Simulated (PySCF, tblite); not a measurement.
# AlH8NO3Si3, a small gas-phase stand-in for a defect centre: NMR shifts, core binding energies and electronic excitations, part 2 of 2

tblite 0.8.0 and PySCF 2.14.0. Atoms count from 0, parts from 1. The steps go on from the part before.

## Step 5: Core-electron binding energies: SCAN, X2C

The job: settings as JSON, then the geometry in Å.

```
{"job": {"kind": "xps", "holes": 5}, "charge": 0, "multiplicity": 1}
Si    -1.679092     1.129956    -0.484238
N     -0.223836     0.474213    -1.291547
Si     0.786398    -0.691065    -0.471300
Si     0.136496     0.949459    -2.949598
O     -1.507570     0.451734     1.007086
Al    -0.598733    -0.300361     2.263382
O      0.155829     0.599456     3.491483
O     -0.816179    -1.972050     2.465391
H      2.156622    -0.707033    -1.060405
H      0.208072    -2.059608    -0.431363
H      1.004735    -0.273464     0.977844
H      0.236105    -0.249365    -3.837274
H     -0.977559     1.824935    -3.416673
H      1.431832     1.690233    -3.027684
H      0.213688     1.554441     3.529314
H     -0.538241    -2.433179     3.258136
```

With the program's defaults for keys left out, this is: delta-SCF UKS SCAN, pcX-2 on the ionised atom, pcseg-1 elsewhere, spin-free X2C.

Output:

```text
ground state, core basis on atom 0 (Si), 210 functions
  cycle   1  E = -1398.14643442  |g| = 1.38e+00
  cycle   2  E = -1396.57074936  |g| = 2.98e+00
  cycle   3  E = -1398.47413762  |g| = 4.27e-01
  cycle   4  E = -1398.50254344  |g| = 2.53e-01
  cycle   5  E = -1398.51584068  |g| = 4.34e-02
  cycle   6  E = -1398.51620702  |g| = 2.62e-02
  cycle   7  E = -1398.51635519  |g| = 5.04e-03
  cycle   8  E = -1398.51636135  |g| = 1.46e-03
  cycle   9  E = -1398.51636231  |g| = 4.60e-04
  E(ground) = -1398.61834035 Eh
hole in Si 2p of atom 0
  cycle   1  E = -1394.22593930  |g| = 1.23e+00
  cycle   2  E = -1392.15303216  |g| = 1.91e+00
  cycle   3  E = -1394.15240068  |g| = 9.14e-01
  cycle   4  E = -1394.52911719  |g| = 1.68e-01
  cycle   5  E = -1394.51446683  |g| = 2.61e-01
  cycle   6  E = -1394.54769675  |g| = 1.07e-01
  cycle   7  E = -1394.55281311  |g| = 5.06e-02
  cycle   8  E = -1394.55378596  |g| = 1.49e-02
  cycle   9  E = -1394.55387422  |g| = 4.69e-03
  cycle  10  E = -1394.55389084  |g| = 1.30e-03
  cycle  11  E = -1394.55389144  |g| = 8.66e-04
  cycle  12  E = -1394.55389269  |g| = 7.16e-04
  cycle  13  E = -1394.55389422  |g| = 2.82e-04
  E(ion) = -1394.66634073 Eh   <S^2> = 0.7610   hole on atom = 1.003   binding energy = 107.539 eV
  2p3/2 = 107.238 eV   2p1/2 = 107.873 eV
ground state, core basis on atom 1 (N), 199 functions
  cycle   1  E = -1398.42904555  |g| = 7.55e-02
  cycle   2  E = -1398.42885606  |g| = 4.01e-02
  cycle   3  E = -1398.42854770  |g| = 5.71e-02
  cycle   4  E = -1398.42920216  |g| = 6.55e-03
  cycle   5  E = -1398.42921582  |g| = 2.17e-03
  cycle   6  E = -1398.42921783  |g| = 6.13e-04
  cycle   7  E = -1398.42921616  |g| = 1.26e-04
  E(ground) = -1398.57023339 Eh
hole in N 1s of atom 1
  cycle   1  E = -1382.84204493  |g| = 1.88e+00
  cycle   2  E = -1381.65977094  |g| = 2.35e+00
  cycle   3  E = -1383.45874348  |g| = 5.54e-01
  cycle   4  E = -1383.45542745  |g| = 5.59e-01
  cycle   5  E = -1383.57852629  |g| = 1.45e-01
  cycle   6  E = -1383.58668519  |g| = 4.18e-02
  cycle   7  E = -1383.58725833  |g| = 1.68e-02
  cycle   8  E = -1383.58736946  |g| = 2.63e-03
  cycle   9  E = -1383.58737635  |g| = 1.74e-03
  cycle  10  E = -1383.58737657  |g| = 8.87e-04
  cycle  11  E = -1383.58737750  |g| = 1.82e-04
  E(ion) = -1383.72568303 Eh   <S^2> = 0.7686   hole on atom = 1.000   binding energy = 403.941 eV
ground state, core basis on atom 2 (Si), 210 functions
  cycle   1  E = -1398.50927638  |g| = 2.89e-01
  cycle   2  E = -1398.50908273  |g| = 5.93e-02
  cycle   3  E = -1398.50812041  |g| = 8.20e-02
  cycle   4  E = -1398.50950653  |g| = 2.15e-02
  cycle   5  E = -1398.50961476  |g| = 4.60e-03
  cycle   6  E = -1398.50961656  |g| = 1.09e-03
  cycle   7  E = -1398.50961662  |g| = 1.54e-04
  E(ground) = -1398.61119623 Eh
hole in Si 2p of atom 2
  cycle   1  E = -1394.20772064  |g| = 1.24e+00
  cycle   2  E = -1392.77749743  |g| = 1.78e+00
  cycle   3  E = -1394.26198908  |g| = 6.57e-01
  cycle   4  E = -1394.51153724  |g| = 2.58e-01
  cycle   5  E = -1394.51609927  |g| = 2.16e-01
  cycle   6  E = -1394.53894386  |g| = 4.50e-02
  cycle   7  E = -1394.53983929  |g| = 1.82e-02
  cycle   8  E = -1394.53996595  |g| = 5.98e-03
  cycle   9  E = -1394.53997909  |g| = 2.78e-03
  cycle  10  E = -1394.53998184  |g| = 6.88e-04
  cycle  11  E = -1394.53998202  |g| = 2.06e-04
  E(ion) = -1394.65204410 Eh   <S^2> = 0.7521   hole on atom = 1.003   binding energy = 107.734 eV
  2p3/2 = 107.553 eV   2p1/2 = 108.178 eV
ground state, core basis on atom 3 (Si), 210 functions
  cycle   1  E = -1398.50866630  |g| = 2.89e-01
  cycle   2  E = -1398.50876738  |g| = 4.44e-02
  cycle   3  E = -1398.50872870  |g| = 3.59e-02
  cycle   4  E = -1398.50893668  |g| = 1.72e-02
  cycle   5  E = -1398.50900712  |g| = 2.46e-03
  cycle   6  E = -1398.50900515  |g| = 7.83e-04
  cycle   7  E = -1398.50900597  |g| = 1.61e-04
  E(ground) = -1398.61031651 Eh
hole in Si 2p of atom 3
  cycle   1  E = -1394.22243781  |g| = 1.23e+00
  cycle   2  E = -1391.92308854  |g| = 1.83e+00
  cycle   3  E = -1394.09281503  |g| = 9.37e-01
  cycle   4  E = -1394.50994020  |g| = 2.29e-01
  cycle   5  E = -1394.52777364  |g| = 2.19e-01
  cycle   6  E = -1394.54773656  |g| = 7.16e-02
  cycle   7  E = -1394.54981087  |g| = 2.61e-02
  cycle   8  E = -1394.55007177  |g| = 1.14e-02
  cycle   9  E = -1394.55012213  |g| = 3.40e-03
  cycle  10  E = -1394.55012917  |g| = 5.08e-04
  cycle  11  E = -1394.55012825  |g| = 2.15e-04
  E(ion) = -1394.66263616 Eh   <S^2> = 0.7518   hole on atom = 1.002   binding energy = 107.422 eV
  2p3/2 = 107.194 eV   2p1/2 = 107.818 eV
ground state, core basis on atom 4 (O), 199 functions
  cycle   1  E = -1398.44580069  |g| = 1.18e-01
  cycle   2  E = -1398.44099504  |g| = 1.79e-01
  cycle   3  E = -1398.44635050  |g| = 5.51e-02
  cycle   4  E = -1398.44688657  |g| = 1.38e-02
  cycle   5  E = -1398.44693635  |g| = 4.39e-03
  cycle   6  E = -1398.44693978  |g| = 4.22e-04
  E(ground) = -1398.58709669 Eh
hole in O 1s of atom 4
  cycle   1  E = -1377.85399441  |g| = 2.24e+00
  cycle   2  E = -1377.22146689  |g| = 2.28e+00
  cycle   3  E = -1378.57710455  |g| = 5.46e-01
  cycle   4  E = -1378.50247679  |g| = 6.22e-01
  cycle   5  E = -1378.69865189  |g| = 1.04e-01
  cycle   6  E = -1378.70199252  |g| = 6.92e-02
  cycle   7  E = -1378.70388559  |g| = 1.21e-02
  cycle   8  E = -1378.70394317  |g| = 5.02e-03
  cycle   9  E = -1378.70395480  |g| = 2.67e-03
  cycle  10  E = -1378.70395562  |g| = 7.52e-04
  cycle  11  E = -1378.70395678  |g| = 2.30e-04
  E(ion) = -1378.84477794 Eh   <S^2> = 0.7637   hole on atom = 1.000   binding energy = 537.216 eV
```

Run time: 75 s. Hardware: 1 thread of Arm Neoverse V2, shared host; peak memory 0.77 GiB.

The holes in one table. −ε is the ground-state orbital energy:

| hole | stands for | environment | ΔSCF (eV; 2p as the shell's mean) | −ε (eV) | ⟨S²⟩ |
| --- | --- | --- | --- | --- | --- |
| Si2p on Si0 | Si0 | silicon bonded to N, O | 107.45 | 96.7 | 0.761 |
| N1s on N1 | N1 | nitrogen bonded to 3 Si | 403.94 | 386.0 | 0.769 |
| Si2p on Si2 | Si2 | silicon bonded to N, 3 H | 107.76 | 97.2 | 0.752 |
| Si2p on Si3 | Si3 | silicon bonded to N, 3 H | 107.40 | 96.7 | 0.752 |
| O1s on O4 | O4 | oxygen bonded to Al, Si | 537.22 | 516.3 | 0.764 |

With the spin-orbit splitting: Si0 2p3/2 107.24, 2p1/2 107.87 eV; Si2 2p3/2 107.55, 2p1/2 108.18 eV; Si3 2p3/2 107.19, 2p1/2 107.82 eV. The table gives each 2p level as the mean over the whole 2p shell (two parts 2p3/2, one part 2p1/2), which differs a little from the single hole in the log.

## Step 6: Ultraviolet spectrum: CAM-B3LYP/def2-SVPD

Same as in step 5 but for these lines:

```diff
@@ -1,2 +1,2 @@
-{"job": {"kind": "xps", "holes": 5}, "charge": 0, "multiplicity": 1}
+{"job": {"kind": "uv", "xc": "CAM-B3LYP", "basis": "def2-SVPD", "nstates": 6, "ntriplets": 2, "ip": true}, "charge": 0, "multiplicity": 1}
 Si    -1.679092     1.129956    -0.484238
```

With the program's defaults for keys left out, this is: TDDFT CAM-B3LYP/def2-SVPD, vertical, gas phase, core orbitals frozen in the response.

Output:

```text
coarse grid: 15776 points
cycle   1  E = -1395.2495554090  dE =  5.942e-01  |g| = 1.307e+00  |ddm| = 5.439e+00
cycle   2  E = -1394.8938181999  dE =  3.557e-01  |g| = 1.900e+00  |ddm| = 4.497e+00
cycle   3  E = -1395.5868478426  dE = -6.930e-01  |g| = 1.290e-01  |ddm| = 2.462e+00
cycle   4  E = -1395.5883873431  dE = -1.540e-03  |g| = 1.017e-01  |ddm| = 3.237e-01
cycle   5  E = -1395.5903981814  dE = -2.011e-03  |g| = 1.123e-02  |ddm| = 1.212e-01
cycle   6  E = -1395.5904329606  dE = -3.478e-05  |g| = 2.699e-03  |ddm| = 3.059e-02
cycle   7  E = -1395.5904349949  dE = -2.034e-06  |g| = 1.775e-03  |ddm| = 9.059e-03
final grid: 135264 points
cycle   8  E = -1395.7922463264  dE = -1.997e-05  |g| = 2.185e-03  |ddm| = 5.190e-02
cycle   9  E = -1395.7922458295  dE =  4.968e-07  |g| = 2.858e-03  |ddm| = 7.002e-03
cycle  10  E = -1395.7922473311  dE = -1.502e-06  |g| = 2.014e-04  |ddm| = 3.217e-03
cycle  11  E = -1395.7922473395  dE = -8.347e-09  |g| = 1.343e-04  |ddm| = 6.630e-04
cycle  12  E = -1395.7922473431  dE = -3.629e-09  |g| = 3.366e-05  |ddm| = 1.722e-04
cycle  13  E = -1395.7922473434  dE = -2.683e-10  |g| = 8.593e-06  |ddm| = 6.566e-05
converged SCF energy = -1395.7922473434

Static polarisability (au): isotropic 119.600, principal 100.614 119.274 138.911

Singlet excitations
state   eV       nm        f      main configurations
  1   4.7212    262.6   0.07121   H->L 0.97
  2   6.0538    204.8   0.01841   H-1->L 0.76, H->L+1 0.10, H->L+2 0.08
  3   6.1238    202.5   0.04460   H->L+1 0.72
  4   6.4418    192.5   0.13514   H->L+2 0.75, H-1->L 0.10
  5   6.7980    182.4   0.05785   H->L+3 0.46, H->L+4 0.38
  6   6.8907    179.9   0.00013   H-1->L+2 0.80

Triplet excitations (Tamm-Dancoff, eV): 2.8759 5.2586
Vertical ionisation energy (delta-SCF) = 8.9946 eV
Vertical electron affinity (delta-SCF) = -0.2251 eV
```

Run time: 3 min. Hardware: 1 thread of Arm Neoverse V2, shared host; peak memory 1.3 GiB.

Frontier orbitals and where they lie:

| orbital | eV | atoms |
| --- | --- | --- |
| HOMO−3 | -10.74 | O6 51 %, O7 18 %, Si2 6 % |
| HOMO−2 | -10.52 | O7 59 %, O6 24 %, Al5 6 % |
| HOMO−1 | -9.53 | N1 47 %, Si3 12 %, Si2 8 % |
| HOMO | -8.25 | Si0 61 %, O4 16 %, N1 14 % |
| LUMO | -0.33 | Si0 57 %, O4 16 %, N1 13 % |
| LUMO+1 | 0.15 | Al5 49 %, O6 10 %, O7 7 % |
| LUMO+2 | 0.70 | Si2 22 %, Si3 18 %, Si0 9 % |

With each of the 6 states as a Gaussian band of 0.4 eV half-width at 1/e, the curve within the window shown has maxima at 262 nm (ε 2,900), 192 nm (ε 7,800) L/(mol cm). Beyond the last state computed it falls off for lack of states. The curve at chosen wavelengths:

(nm, ε (L/mol/cm)): (172, 1062), (177, 2742), (182, 4970), (187, 6942), (192, 7783), (198, 6914), (203, 5220), (208, 3410), (213, 1942), (218, 974), (223, 459), (228, 288), (233, 381), (239, 794), (244, 1337), (249, 1954), (254, 2496), (259, 2823), (264, 2865), (269, 2638), (274, 2227), (280, 1644), (285, 1184), (290, 804), (295, 517), (300, 317)

Further results of this job:

| property | computed |
| --- | --- |
| dipole moment (D) | 1.79 |
| polarisability (Å³) | 17.72 |
| HOMO–LUMO gap (eV) | 7.91 |
| −ε(HOMO) (eV) | 8.25 |

## Step 7: What came out

The summary covers parts 1 to 2.

| quantity | value |
| --- | --- |
| point group | C1 |
| rotational constants (main isotopes) | 1.97, 0.56, 0.50 GHz |
| ¹H shifts against TMS (PBE0/pcSseg-1) | 5.06, 4.86, 4.74, 4.71, 4.62, 4.55, 1.42, 1.14 ppm |
| ²⁹Si shifts against TMS (PBE0/pcSseg-1) | 108.8, -58.3, -62.7 ppm |
| ¹⁵N shifts against NH3 (PBE0/pcSseg-1) | 109.4 ppm |
| ¹⁷O shifts against H2O (PBE0/pcSseg-1) | 217.6, 22.7, 11.7 ppm |
| ²⁷Al shifts against AlH4- (PBE0/pcSseg-1) | -1.4 ppm |
| potential on the surface of density 0.002 e/bohr³, 1st and 99th percentile | -1.60 V and 2.06 V |
| Si2p binding energies, SCAN/pcX-2 | Si2 107.76, Si0 107.45, Si3 107.40 eV |
| N1s binding energies, SCAN/pcX-2 | N1 403.94 eV |
| O1s binding energies, SCAN/pcX-2 (standing for 1 of 3 atoms) | O4 537.22 eV |
| lowest singlet (CAM-B3LYP/def2-SVPD) | 4.72 eV (263 nm), f = 0.071 |
| brightest single state of those computed | state 4, 6.44 eV, f = 0.135 |
| lowest triplet | 2.88 eV |
| vertical ionisation energy (ΔSCF) | 8.99 eV |
| vertical electron affinity (ΔSCF) | -0.23 eV (unbound: the value hangs on the basis) |

What this shows: The start of the PBE0/def2-SVP relaxation was shaken at random by about 0.01 Å, so part of the energy gained, and of the first lengths quoted, undoes that. Relaxing lowered the energy by 0.718 eV in 37 steps; the close pair that moved most is Al5–H10, from 1.805 to 2.055 Å (PBE0/def2-SVP). Hydrogens of an XH3 group are listed apart at this fixed geometry; free rotation makes them one line at their mean. At PBE0/pcSseg-1: Shielding is most anisotropic at Si0 (span 457 ppm, paramagnetic term -636 ppm). By nearest atom (PBE0/pcSseg-1), the HOMO sits on Si0 70 %; N1 12 % and the LUMO on Si0 71 %; O4 11 %. At SCAN/pcX-2: The Si2p levels kept as sound span 0.36 eV, from Si3 (silicon bonded to N, 3 H) up to Si2 (silicon bonded to N, 3 H). The lowest singlet, at 4.72 eV, is HOMO→LUMO 0.97 and is bright; of the 6 states computed, the strongest absorption comes from state 4 at 6.44 eV. The lowest triplet lies 1.85 eV below the lowest singlet (triplets in Tamm-Dancoff, singlets in full TDDFT). The orbital energy would give 8.25 eV for ionisation, ΔSCF gives 8.99 eV. A capped cluster stands for the solid here, so long-range fields and strain are missing, and bands or shifts of the capping hydrogens have no counterpart in it.
